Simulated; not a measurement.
# YLuN2: a trial structure relaxed

Aim: relax a trial structure of YLuN2 and see where it ends.

Computed with an electronic-structure code (DFT PBE, scalar-relativistic, plane waves, PAW, unless a step's input says otherwise).

1 further run of the same task is left out (it didn't finish).

## (1) The structure to begin with

Symmetry: P-6m2, No. 187, hexagonal system. Conventional cell: a = 4.408 Å, b = 4.408 Å, c = 4.986 Å, α = 90.00°, β = 90.00°, γ = 120.00°. Y (site symmetry -6m2) has 2 N at 1.85 Å as nearest neighbours. Around Lu (site symmetry -6m2) lie 3 Y at 2.54 Å. Around N (site symmetry 3m) lie 1 N at 1.30 Å and 1 Y at 1.85 Å.

Coordinates:

```
Y Lu N
1.0
     4.40769    0.00000    0.00000
    -2.20384    3.81717    0.00000
     0.00000    0.00000    4.98633
Y Lu N
1 1 2
Direct
  0.00000 0.00000 0.50000
  0.33333 0.66667 0.50000
  0.00000 0.00000 0.12987
  0.00000 0.00000 0.87013
```

Recipe of the guess: random cell by space group and Wyckoff sites (P-6m2, No. 187). The dimensions are guesses.

## (2) A first look at the guess

input.yaml reads:

```yaml
crystal:
  lattice:
    - [4.40768893, 0.0, 0.0]
    - [-2.20384446, 3.81717058, 0.0]
    - [0.0, 0.0, 4.98632582]
  atoms:
    - { symbol: "Y", position: [0.0, 0.0, 0.5] }
    - { symbol: Lu, position: [0.33333333, 0.66666667, 0.5] }
    - { symbol: "N", position: [0.0, 0.0, 0.12987195] }
    - { symbol: "N", position: [0.0, 0.0, 0.87012805] }
basis:
  ecutwfc: 420
kpoints:
  mp_grid: { grid: [6, 6, 4] }
hamiltonian:
  xc: pbe
scf:
  occupations: { method: gaussian, width: 0.1 }
  lower_state_search: "off"
output:
  forces: true
  stress: true
  eigenvalues: true
```

On the command line:

```console
dft run input.yaml --threads 1 --pin off --max-ram 2560MiB --backend cpu --events-out ev --progress --plain --runs-dir out
```

Standard output, cut to the lines that bear on the results:

```text
[...]
SCF converged after 9 iterations
Free energy (F): -19341.686727 eV
[...]
E sigma→0 (E₀):  -19341.684422 eV
Entropy (-TS):   -0.004611 eV (-1.153 meV/atom)
Fermi energy:    9.104072 eV
[...]
--- Forces (eV/Å), atoms counted from 1 ---
  atom   1  Y     -0.00000000     0.00000000     0.00000000
  atom   2  Lu    -0.00000000     0.00000000     0.00000000
  atom   3  N      0.00000000    -0.00000000   -10.57273779
  atom   4  N      0.00000000    -0.00000000    10.57273779
[...]
--- Stress (GPa, compression-positive) ---
       14.400866      -0.000000       0.000000
       -0.000000      14.400866       0.000000
        0.000000       0.000000      62.359910
  P = ⅓ Tr σ = 30.3872 GPa (303.872 kbar)
--- Band table (eV; the first three rows and the last of 21) ---
  k-point 0: bands = ["-48.4479", "-31.8541", "-19.4363", "-19.4363", "-19.1236", "-13.4762", "-12.1724", "-12.1724", "-10.5978", "1.8525", "1.8883", "2.7701", "2.7707", "2.7800", "2.7800", "2.7923", "2.7923", "2.8025", "4.2063", "4.2063", "5.9720", "7.4360", "7.4360", "10.1861", [...]
[...]
```

Wall time 6.6 s (1 thread of Arm Neoverse V1, shared host); peak memory 0.33 GiB.

Read-out: pressure 30.4 GPa, largest force 10.57 eV/Å, gap on this mesh none (metal). A cheap, loose relaxation comes first.

## (3) Coarse relaxation

input.yaml, as its differences from that of step 2:

```diff
@@ -23 +23,6 @@
   eigenvalues: true
+relax:
+  adjacent_minimum: "off"
+  f_tol: 0.04
+  max_steps: 70
+  cell: { stress_tol: 0.4 }
```

On the command line:

```console
dft run input.yaml --threads 1 --pin off --max-ram 2560MiB --backend cpu --events-out ev --progress --plain --runs-dir out
```

Standard output:

```text
Warning: RAYON_NUM_THREADS=1 ignored (pool sized by the plan → 1); use --threads N
Engine: dft, aarch64-unknown-linux-gnu
Pseudopotentials: kind: paw
Pseudopotential: Y, paw, valence charge 11, recommended cutoff 420 eV (normal), Y.paw
Pseudopotential: Lu, paw, valence charge 25, recommended cutoff 420 eV (normal), Lu.paw
Pseudopotential: N, paw, valence charge 5, recommended cutoff 420 eV (normal), N.paw
Functional definition: PBE
  parameter kappa = 0.804
  parameter beta = 0.06672455060314922
  exchange = pbe_x(kappa = kappa, mu = beta*pi^2/3)
  correlation = pbe_c(beta = beta)
Crystal: 4 atoms, lattice volume = 83.894 Å³
Basis set: ecut = 420 eV, 1643 PW (Γ), exchange–correlation on 60×60×72 points (8 copies of the dense FFT grid, shifted against one another)
Bands: 28, of which v1, the nominal top of the filled ones, is band 23 counted from 1 (22 counted from 0)
Symmetry: 12 space group operations
Space group: P-6m2 (ITA 187), of the structure as read, at distance tolerance 4.4e-5 Å
k-points: 21 of 144 (time reversal used)
Non-local potential: Y, projectors of the file, l = 0: 3, l = 1: 2, l = 2: 2, l = 3: 1
Non-local potential: Lu, projectors of the file, l = 0: 3, l = 1: 2, l = 2: 2, l = 3: 3
Non-local potential: N, projectors of the file, l = 0: 2, l = 1: 2, l = 2: 1
PAW form: soft (Blöchl's): semilocal exchange-correlation on the pseudo side does not see the compensation charge
PAW one-centre angular grid: Y, 590 points (default); XC on 64 Gauss nodes
PAW one-centre angular grid: Lu, 590 points (default); XC on 64 Gauss nodes
PAW one-centre angular grid: N, 110 points (default); XC on 64 Gauss nodes
Initial density: superposition of atomic densities (neutral atoms: chi_scale 0, normalization atom), corrected by the library's trained network
Initial wavefunctions: pseudopotential atomic-orbital guess
Functional: x = pbe(κ = 0.804, μ = 0.2195149727645171), c = pbe(β = 0.06672455060314922)
SCF iter   1: F=—  HF=-19341.739408 eV  |F-HF|=—  |Δ(HF+E_count)|=         —  Δρ=1.46e-2  dr2=3.02e-1  ethr=1.77e-3  ⟨swp⟩=6.1  Hψ=2933  notcnv=0
preconditioner: auto → LDOS  [insulator: Δε(μ)=0.212 eV  Ē_g=13.206 eV  σ=0.100 eV  W_gap=0.58  n_scr=20 (ndim 8)  ℏωp=26.3 eV  f_vac=0.161  D(μ)=0.93/eV (n_scr^D=2)  ε∞_Penn≈5.0  β→1.0]
SCF iter   2: F=—  HF=-19341.835174 eV  |F-HF|=—  |Δ(HF+E_count)|=   9.58e-2  Δρ=2.41e-2  dr2=7.91e-1  ethr=6.57e-4  ⟨swp⟩=3.9  Hψ=1465  notcnv=0  defer=14  recentre
SCF iter   3: F=—  HF=-19341.688802 eV  |F-HF|=—  |Δ(HF+E_count)|=   1.46e-1  Δρ=4.16e-3  dr2=2.22e-2  ethr=6.57e-4  ⟨swp⟩=2.7  Hψ=1172  notcnv=0  defer=12
SCF iter   4: F=—  HF=-19341.686841 eV  |F-HF|=—  |Δ(HF+E_count)|=   1.96e-3  Δρ=4.23e-4  dr2=1.33e-4  ethr=4.82e-5  ⟨swp⟩=2.0  Hψ=848  notcnv=0  defer=12
SCF iter   5: F=—  HF=-19341.686977 eV  |F-HF|=—  |Δ(HF+E_count)|=   1.36e-4  Δρ=2.47e-4  dr2=4.54e-5  ethr=2.89e-7  ⟨swp⟩=3.4  Hψ=1451  notcnv=0  defer=12
SCF iter   6: F=—  HF=-19341.686715 eV  |F-HF|=—  |Δ(HF+E_count)|=   2.62e-4  Δρ=1.19e-4  dr2=8.04e-6  ethr=9.87e-8  ⟨swp⟩=3.0  Hψ=1235  notcnv=0  defer=13
SCF iter   7: F=—  HF=-19341.686726 eV  |F-HF|=—  |Δ(HF+E_count)|=   1.05e-5  Δρ=3.18e-5  dr2=1.08e-6  ethr=1.75e-8  ⟨swp⟩=2.0  Hψ=1028  notcnv=0  defer=13
SCF iter   8: F=—  HF=-19341.686727 eV  |F-HF|=—  |Δ(HF+E_count)|=   1.68e-6  Δρ=9.66e-6  dr2=1.03e-7  ethr=2.34e-9  ⟨swp⟩=2.0  Hψ=946  notcnv=0  defer=13
SCF iter   9: F=-19341.686727 eV  HF=-19341.686727 eV  |F-HF|=1.16e-9  |Δ(HF+E_count)|=   1.26e-7  Δρ=1.64e-6  dr2=2.42e-9  ethr=2.17e-10  ⟨swp⟩=10.8  Hψ=3634  notcnv=0
SCF 1 converged in 9 iterations: F = -19341.686727 eV  dr2 = 2.42e-9
relax step   1: F+E_penalty+E_count = -19341.68672739 eV  Δ(F+E_penalty+E_count) = +0.000e0 eV  max|allowed force component| = 1.057e1 eV/Å  Δτ_max = 0.0000 Å  P = +30.387 GPa  Ω = 83.894 Å³  (9 SCF iters, dr2 threshold 1.00e-7 eV, accepted)
Crystal: 4 atoms, lattice volume = 91.194 Å³
Basis set: ecut = 420 eV, 1811 PW (Γ), exchange–correlation on 60×60×72 points (8 copies of the dense FFT grid, shifted against one another)
Initial density: handed on by an earlier stage of this run
Initial wavefunctions: those handed on with the density
iter 1 solved again at ethr=6.62e-4 eV; its pass at ethr=3.10e-3 eV (dr2=3.04e-1 eV) is discarded
SCF iter   1: F=—  HF=-19343.960298 eV  |F-HF|=—  |Δ(HF+E_count)|=         —  Δρ=1.34e-2  dr2=3.04e-1  ethr=6.62e-4  ⟨swp⟩=1.8  Hψ=4613  notcnv=0
preconditioner: auto → LDOS  [insulator: Δε(μ)=0.142 eV  Ē_g=10.287 eV  σ=0.100 eV  W_gap=0.65  n_scr=22 (ndim 8)  ℏωp=23.3 eV  f_vac=0.201  D(μ)=1.65/eV (n_scr^D=8)  ε∞_Penn≈6.1  β→1.0]
SCF iter   2: F=—  HF=-19343.883023 eV  |F-HF|=—  |Δ(HF+E_count)|=   7.73e-2  Δρ=5.89e-3  dr2=2.02e-2  ethr=6.61e-4  ⟨swp⟩=4.0  Hψ=1191  notcnv=0
SCF iter   3: F=—  HF=-19343.878679 eV  |F-HF|=—  |Δ(HF+E_count)|=   4.34e-3  Δρ=1.42e-3  dr2=1.70e-3  ethr=4.40e-5  ⟨swp⟩=3.2  Hψ=1584  notcnv=0  defer=5
SCF iter   4: F=—  HF=-19343.878839 eV  |F-HF|=—  |Δ(HF+E_count)|=   1.61e-4  Δρ=9.77e-4  dr2=6.58e-4  ethr=3.71e-6  ⟨swp⟩=3.3  Hψ=1470  notcnv=0  defer=5
SCF iter   5: F=—  HF=-19343.878071 eV  |F-HF|=—  |Δ(HF+E_count)|=   7.68e-4  Δρ=3.21e-4  dr2=8.10e-5  ethr=1.43e-6  ⟨swp⟩=3.0  Hψ=1299  notcnv=0  defer=5
SCF iter   6: F=—  HF=-19343.878020 eV  |F-HF|=—  |Δ(HF+E_count)|=   5.16e-5  Δρ=1.11e-4  dr2=9.75e-6  ethr=1.76e-7  ⟨swp⟩=3.2  Hψ=1583  notcnv=0  defer=5
SCF iter   7: F=-19343.878014 eV  HF=-19343.878014 eV  |F-HF|=2.56e-7  |Δ(HF+E_count)|=   5.99e-6  Δρ=2.28e-5  dr2=3.64e-7  ethr=8.70e-10  ⟨swp⟩=11.5  Hψ=5392  notcnv=0
SCF 2 converged in 7 iterations: F = -19343.878014 eV  dr2 = 3.64e-7
relax step   2: F+E_penalty+E_count = -19343.87801356 eV  Δ(F+E_penalty+E_count) = -2.191e0 eV  max|allowed force component| = 4.781e0 eV/Å  Δτ_max = 0.0567 Å  P = +16.351 GPa  Ω = 91.194 Å³  energy of the carried Pulay correction = -9.443e-3 eV  (7 SCF iters, dr2 threshold 4.00e-7 eV, accepted)
Crystal: 4 atoms, lattice volume = 102.255 Å³
Basis set: ecut = 420 eV, 2015 PW (Γ), exchange–correlation on 60×60×72 points (8 copies of the dense FFT grid, shifted against one another)
iter 1 solved again at ethr=7.02e-4 eV; its pass at ethr=3.10e-3 eV (dr2=3.23e-1 eV) is discarded
SCF iter   1: F=—  HF=-19344.964916 eV  |F-HF|=—  |Δ(HF+E_count)|=         —  Δρ=1.56e-2  dr2=3.24e-1  ethr=7.02e-4  ⟨swp⟩=1.2  Hψ=4754  notcnv=0
preconditioner: auto → LDOS  [metal: Δε(μ)=0.090 eV  Ē_g=10.488 eV  σ=0.100 eV  W_gap=0.42  n_scr=22 (ndim 8)  ℏωp=22.0 eV  f_vac=0.220  D(μ)=2.69/eV (n_scr^D=20)  β→1.0]
SCF iter   2: F=—  HF=-19344.887222 eV  |F-HF|=—  |Δ(HF+E_count)|=   7.77e-2  Δρ=5.84e-3  dr2=3.13e-2  ethr=7.02e-4  ⟨swp⟩=3.8  Hψ=1273  notcnv=0
SCF iter   3: F=—  HF=-19344.890296 eV  |F-HF|=—  |Δ(HF+E_count)|=   3.07e-3  Δρ=2.97e-3  dr2=1.13e-2  ethr=6.81e-5  ⟨swp⟩=3.0  Hψ=1763  notcnv=0  defer=10
SCF iter   4: F=—  HF=-19344.883682 eV  |F-HF|=—  |Δ(HF+E_count)|=   6.61e-3  Δρ=1.84e-3  dr2=2.98e-3  ethr=2.47e-5  ⟨swp⟩=3.0  Hψ=1488  notcnv=0  defer=10
SCF iter   5: F=—  HF=-19344.882244 eV  |F-HF|=—  |Δ(HF+E_count)|=   1.44e-3  Δρ=6.40e-4  dr2=5.03e-4  ethr=6.47e-6  ⟨swp⟩=3.3  Hψ=1640  notcnv=0  defer=8
SCF iter   6: F=—  HF=-19344.882061 eV  |F-HF|=—  |Δ(HF+E_count)|=   1.83e-4  Δρ=2.12e-4  dr2=5.58e-5  ethr=1.09e-6  ⟨swp⟩=3.7  Hψ=1419  notcnv=0  defer=10
SCF iter   7: F=—  HF=-19344.882376 eV  |F-HF|=—  |Δ(HF+E_count)|=   3.15e-4  Δρ=4.32e-5  dr2=2.70e-6  ethr=1.21e-7  ⟨swp⟩=3.2  Hψ=1408  notcnv=0  defer=10
SCF iter   8: F=-19344.882376 eV  HF=-19344.882376 eV  |F-HF|=2.48e-8  |Δ(HF+E_count)|=   2.97e-7  Δρ=7.29e-6  dr2=4.94e-8  ethr=8.70e-10  ⟨swp⟩=12.5  Hψ=4204  notcnv=0
SCF 3 converged in 8 iterations: F = -19344.882376 eV  dr2 = 4.94e-8
relax step   3: F+E_penalty+E_count = -19344.88237607 eV  Δ(F+E_penalty+E_count) = -1.004e0 eV  max|allowed force component| = 3.057e0 eV/Å  Δτ_max = 0.0594 Å  P = +12.581 GPa  Ω = 102.255 Å³  energy of the carried Pulay correction = -2.235e-2 eV  (8 SCF iters, dr2 threshold 4.00e-7 eV, accepted)
[... from here on, the SCF cycles and remarks between the steps are left out ...]
relax step   4: F+E_penalty+E_count = -19345.42167411 eV  Δ(F+E_penalty+E_count) = -5.393e-1 eV  max|allowed force component| = 2.358e0 eV/Å  Δτ_max = 0.0158 Å  P = +2.013 GPa  Ω = 115.741 Å³  energy of the carried Pulay correction = -3.618e-2 eV  (9 SCF iters, dr2 threshold 4.00e-7 eV, accepted)
relax step   5: F+E_penalty+E_count = -19345.52554742 eV  Δ(F+E_penalty+E_count) = -1.039e-1 eV  max|allowed force component| = 5.520e-2 eV/Å  Δτ_max = 0.0207 Å  P = +0.032 GPa  Ω = 124.298 Å³  energy of the carried Pulay correction = -4.405e-2 eV  (8 SCF iters, dr2 threshold 4.00e-7 eV, accepted)
relax step   6: F+E_penalty+E_count = -19345.52768441 eV  Δ(F+E_penalty+E_count) = -2.137e-3 eV  max|allowed force component| = 5.999e-2 eV/Å  Δτ_max = 0.0000 Å  P = +0.046 GPa  Ω = 123.755 Å³  energy of the carried Pulay correction = -4.357e-2 eV  (6 SCF iters, dr2 threshold 4.00e-7 eV, accepted)
relax step   7: F+E_penalty+E_count = -19345.52824670 eV  Δ(F+E_penalty+E_count) = -5.623e-4 eV  max|allowed force component| = 1.764e-2 eV/Å  Δτ_max = 0.0010 Å  P = +0.021 GPa  Ω = 123.599 Å³  energy of the carried Pulay correction = -4.343e-2 eV  (6 SCF iters, dr2 threshold 2.25e-7 eV, accepted)
relax step   8: F+E_penalty+E_count = -19345.81012571 eV  Δ(F+E_penalty+E_count) = -2.819e-1 eV  max|allowed force component| = 4.218e-2 eV/Å  Δτ_max = 0.0000 Å  P = +2.345 GPa  Ω = 123.599 Å³  stress off target by 2.44e0 GPa  SCF on the basis re-selected at this cell (its energy is not comparable with the rows above)  (9 SCF iters)
relax step   9: F+E_penalty+E_count = -19345.87506113 eV  Δ(F+E_penalty+E_count) = -6.494e-2 eV  max|allowed force component| = 6.101e-2 eV/Å  Δτ_max = 0.0027 Å  P = +0.952 GPa  Ω = 130.583 Å³  energy of the carried Pulay correction = -8.723e-3 eV  (8 SCF iters, dr2 threshold 4.00e-7 eV, accepted)
relax step  10: F+E_penalty+E_count = -19345.88816830 eV  Δ(F+E_penalty+E_count) = -1.311e-2 eV  max|allowed force component| = 3.049e-2 eV/Å  Δτ_max = 0.0021 Å  P = +0.231 GPa  Ω = 136.370 Å³  energy of the carried Pulay correction = -1.885e-2 eV  (9 SCF iters, dr2 threshold 4.00e-7 eV, accepted)
relax step  11: F+E_penalty+E_count = -19345.90917300 eV  Δ(F+E_penalty+E_count) = -2.100e-2 eV  max|allowed force component| = 3.303e-2 eV/Å  Δτ_max = 0.0000 Å  P = +0.263 GPa  Ω = 136.370 Å³  stress off target by 4.03e-1 GPa  SCF on the basis re-selected at this cell (its energy is not comparable with the rows above)  (6 SCF iters)
relax step  12: F+E_penalty+E_count = -19345.91113968 eV  Δ(F+E_penalty+E_count) = -1.967e-3 eV  max|allowed force component| = 7.005e-5 eV/Å  Δτ_max = 0.0006 Å  P = +0.108 GPa  Ω = 139.363 Å³  energy of the carried Pulay correction = -3.078e-3 eV  (9 SCF iters, dr2 threshold 4.00e-7 eV, accepted)
iter 1 solved again at ethr=3.64e-7 eV; its pass at ethr=3.10e-3 eV (dr2=1.67e-4 eV) is discarded
SCF iter   1: F=—  HF=-19345.914366 eV  |F-HF|=—  |Δ(HF+E_count)|=         —  Δρ=8.99e-5  dr2=2.27e-6  ethr=3.64e-7  ⟨swp⟩=4.0  Hψ=5047  notcnv=0
preconditioner: auto → LDOS  [metal: Δε(μ)=0.006 eV  Ē_g=6.395 eV  σ=0.100 eV  W_gap=0.03  n_scr=22 (ndim 8)  ℏωp=16.6 eV  f_vac=0.248  D(μ)=8.08/eV (n_scr^D=82)  β→1.0]
SCF iter   2: F=—  HF=-19345.914521 eV  |F-HF|=—  |Δ(HF+E_count)|=   1.55e-4  Δρ=2.17e-5  dr2=6.32e-7  ethr=4.93e-9  ⟨swp⟩=2.7  Hψ=1212  notcnv=0
SCF iter   3: F=—  HF=-19345.914521 eV  |F-HF|=—  |Δ(HF+E_count)|=   3.20e-7  Δρ=1.34e-5  dr2=1.51e-7  ethr=1.37e-9  ⟨swp⟩=2.7  Hψ=1216  notcnv=0
SCF iter   4: F=—  HF=-19345.914521 eV  |F-HF|=—  |Δ(HF+E_count)|=   2.70e-8  Δρ=3.85e-6  dr2=1.88e-8  ethr=3.28e-10  ⟨swp⟩=2.7  Hψ=1151  notcnv=0
SCF iter   5: F=—  HF=-19345.914521 eV  |F-HF|=—  |Δ(HF+E_count)|=   1.51e-7  Δρ=1.45e-6  dr2=5.72e-9  ethr=4.08e-11  ⟨swp⟩=2.0  Hψ=901  notcnv=0
SCF iter   6: F=-19345.914521 eV  HF=-19345.914521 eV  |F-HF|=7.64e-10  |Δ(HF+E_count)|=   6.47e-9  Δρ=5.39e-7  dr2=1.05e-9  ethr=5.57e-12  ⟨swp⟩=6.2  Hψ=2841  notcnv=0
SCF 13 converged in 6 iterations: F = -19345.914521 eV  dr2 = 1.05e-9
relax step  13: F+E_penalty+E_count = -19345.91452093 eV  Δ(F+E_penalty+E_count) = -3.381e-3 eV  max|allowed force component| = 2.931e-4 eV/Å  Δτ_max = 0.0000 Å  P = +0.114 GPa  Ω = 139.363 Å³  stress off target by 1.89e-1 GPa  SCF on the basis re-selected at this cell (its energy is not comparable with the rows above)  (6 SCF iters)
basis re-selected at this cell: Δ(F+E_penalty+E_count) = -3.381e-3 eV, ΔP = +0.006 GPa vs the last step (what re-selecting the basis moved, of the pressure what is left beyond the Pulay correction that the steps carried, after the strain that the cell walked since its last selection, with what the two solves' SCF thresholds leave and, on support functions, any second-order correction that the steps lacked; it is no measure of the basis error at this ecutwfc). This SCF's stress stands 1.89e-1 GPa from its target on what of the cell is left free (relax.cell.stress_tol is 4.00e-1 GPa) and its largest allowed force component is 2.93e-4 eV/Å (relax.f_tol is 4.00e-2 eV/Å): within both
SCF converged after 6 iterations
Free energy (F): -19345.914521 eV
Harris-Foulkes:  -19345.914521 eV  (|F-HF|=7.64e-10)
Internal energy: -19345.874143 eV  (E = F + TS)
E sigma→0 (E₀):  -19345.894332 eV
Entropy (-TS):   -0.040378 eV (-10.095 meV/atom)
Fermi energy:    4.616768 eV
--- Per-component energies (eV) ---
  E_band       = -486.186471
  E_kinetic    = 977.187428
  E_local      = -10803.056770  (includes V_loc(G=0)·N_el)
  E_nonlocal   = 724.692897
  E_hartree    = 4478.780653
  E_xc         = -505.153179
  E_vxc        = -601.213085  (∫ρ·V_xc dr)
  E_paw        = -10455.668412  (= ΣΔE_a)
  E_vpaw       = 258.643241  (= ΣTr[D̂ρ^β])
  E_aug_tail   = 0.000218  (compensation charges beyond the density's cutoff)
  E_ewald      = -3762.656978
  E_smearing   = -0.040378  (= −TS)
  E_closure    = -0.000000  (closes the sum)
  Σ components = -19345.914521   (vs F -19345.914521, Δ=0.00e0)
--- Forces (eV/Å), atoms counted from 1 ---
  atom   1  Y      0.00000000     0.00000000     0.00000000
  atom   2  Lu    -0.00000000    -0.00000000    -0.00000000
  atom   3  N      0.00000000     0.00000000    -0.00029308
  atom   4  N      0.00000000     0.00000000     0.00029308
  max |Σ_I F_I| component: 3.70e-17 eV/Å
--- Stress (GPa, compression-positive) ---
        0.189082       0.000000       0.000000
        0.000000       0.189082       0.000000
        0.000000       0.000000      -0.036752
  P = ⅓ Tr σ = 0.1138 GPa (1.138 kbar)
--- Band table (eV; the first three rows and the last of 21) ---
  k-point 0: bands = ["-52.9265", "-37.5562", "-23.7563", "-23.5342", "-23.5342", "-17.7372", "-17.7320", "-17.7320", "-17.3661", "-4.8808", "-2.6770", "-1.7044", "-1.7005", "-1.7005", "-1.6517", "-1.6517", "-1.6347", "-1.6347", "-1.6042", "-1.5983", "1.5911", "4.2675", "4.2675", "5.4895", "5.6902", "5.6902", "6.1477", "6.1477"]
  k-point 1: bands = ["-52.9265", "-37.5561", "-23.7565", "-23.5342", "-23.5342", "-17.9992", "-17.7316", "-17.7316", "-17.0495", "-5.5532", "-1.8363", "-1.7317", "-1.7317", "-1.7027", "-1.6865", "-1.6865", "-1.6297", "-1.6297", "-1.6040", "-1.5983", "1.6538", "4.6764", "4.6764", "5.6186", "5.7429", "5.7429", "6.0683", "6.0683"]
  k-point 2: bands = ["-52.9265", "-37.5561", "-23.7567", "-23.5342", "-23.5342", "-18.1457", "-17.7313", "-17.7313", "-16.8468", "-6.0194", "-1.7863", "-1.7863", "-1.7057", "-1.6906", "-1.6906", "-1.6289", "-1.6289", "-1.6043", "-1.5983", "-1.1744", "1.7088", "5.2620", "5.2620", "5.7907", "5.7907", "5.8676", "5.8676", "5.8941"]
  k-point 20: bands = ["-52.9264", "-37.5571", "-23.7559", "-23.5404", "-23.5201", "-18.1463", "-17.7564", "-17.7183", "-16.8466", "-6.0037", "-1.8294", "-1.8259", "-1.6995", "-1.6914", "-1.6897", "-1.6503", "-1.6469", "-1.6065", "-1.5971", "-1.1423", "3.1699", "3.9100", "4.6577", "5.1865", "5.2228", "5.8314", "6.0252", "6.3454"]
--- Relaxed structure (10 steps of the walk, 10 accepted, 3 SCFs on fresh bases) ---
  F+E_penalty+E_count = -19345.91452093 eV   max|allowed force component| = 2.931e-4 eV/Å   (the final SCF, on the basis selected at the relaxed cell)
  cell:  # Å, volume = 139.3630 Å³
    - [5.331358570549758, -3.4916951741455232e-9, 0.0]
    - [-2.665679282250982, 4.617091960525829, 0.0]
    - [0.0, 0.0, 5.6616229039136785]
  atoms:
    - { symbol: Y, position: [-8.326672674348914e-17, 4.8572257327350586e-17, 0.49999999999999994] }
    - { symbol: Lu, position: [0.3333333333333332, 0.6666666666666666, 0.49999999999999994] }
    - { symbol: N, position: [-8.326672674348914e-17, 4.8572257327350586e-17, 0.10433564792174799] }
    - { symbol: N, position: [-8.326672674348914e-17, 4.8572257327350586e-17, 0.895664352078252] }
```

Wall time 1.9 min (1 thread of Arm Neoverse V1, shared host); peak memory 0.4 GiB.

The steps of the relaxation:

```
step  energy from step 1 (eV/cell)  largest force component (eV/Å)  pressure (GPa)  volume (Å³)
   1                        0.0000                         10.5727           30.39        83.89
   2                       -2.1913                          4.7805           16.35        91.19
   3                       -3.1956                          3.0572           12.58       102.25
   4                       -3.7349                          2.3576            2.01       115.74
   5                       -3.8388                          0.0552            0.03       124.30
   6                       -3.8410                          0.0600            0.05       123.76
   7                       -3.8415                          0.0176            0.02       123.60
   8                       -4.1234                          0.0422            2.35       123.60
   9                       -4.1883                          0.0610            0.95       130.58
  10                       -4.2014                          0.0305            0.23       136.37
  11                       -4.2224                          0.0330            0.26       136.37
  12                       -4.2244                          0.0001            0.11       139.36
  13                       -4.2278                          0.0003            0.11       139.36
```

Step 1 is the start. Steps 8, 11, 13 each repeat the geometry before them on a plane-wave basis chosen anew, so the energy can jump there without any move.

|  | before | after | change |
| --- | --- | --- | --- |
| a (Å) | 4.408 | 5.331 | +21.0 % |
| b (Å) | 4.408 | 5.331 | +21.0 % |
| c (Å) | 4.986 | 5.662 | +13.5 % |
| volume (Å³/atom) | 20.97 | 34.84 | +66.1 % |
| shortest distance (Å) | 1.295 | 1.181 | -8.8 % |
| space group (0.01 Å) | P-6m2 | P-6m2 | same |

The run keeps the 12 symmetry operations of the start, so it could not have lowered the symmetry.

(Continued in part 2 of 3.)
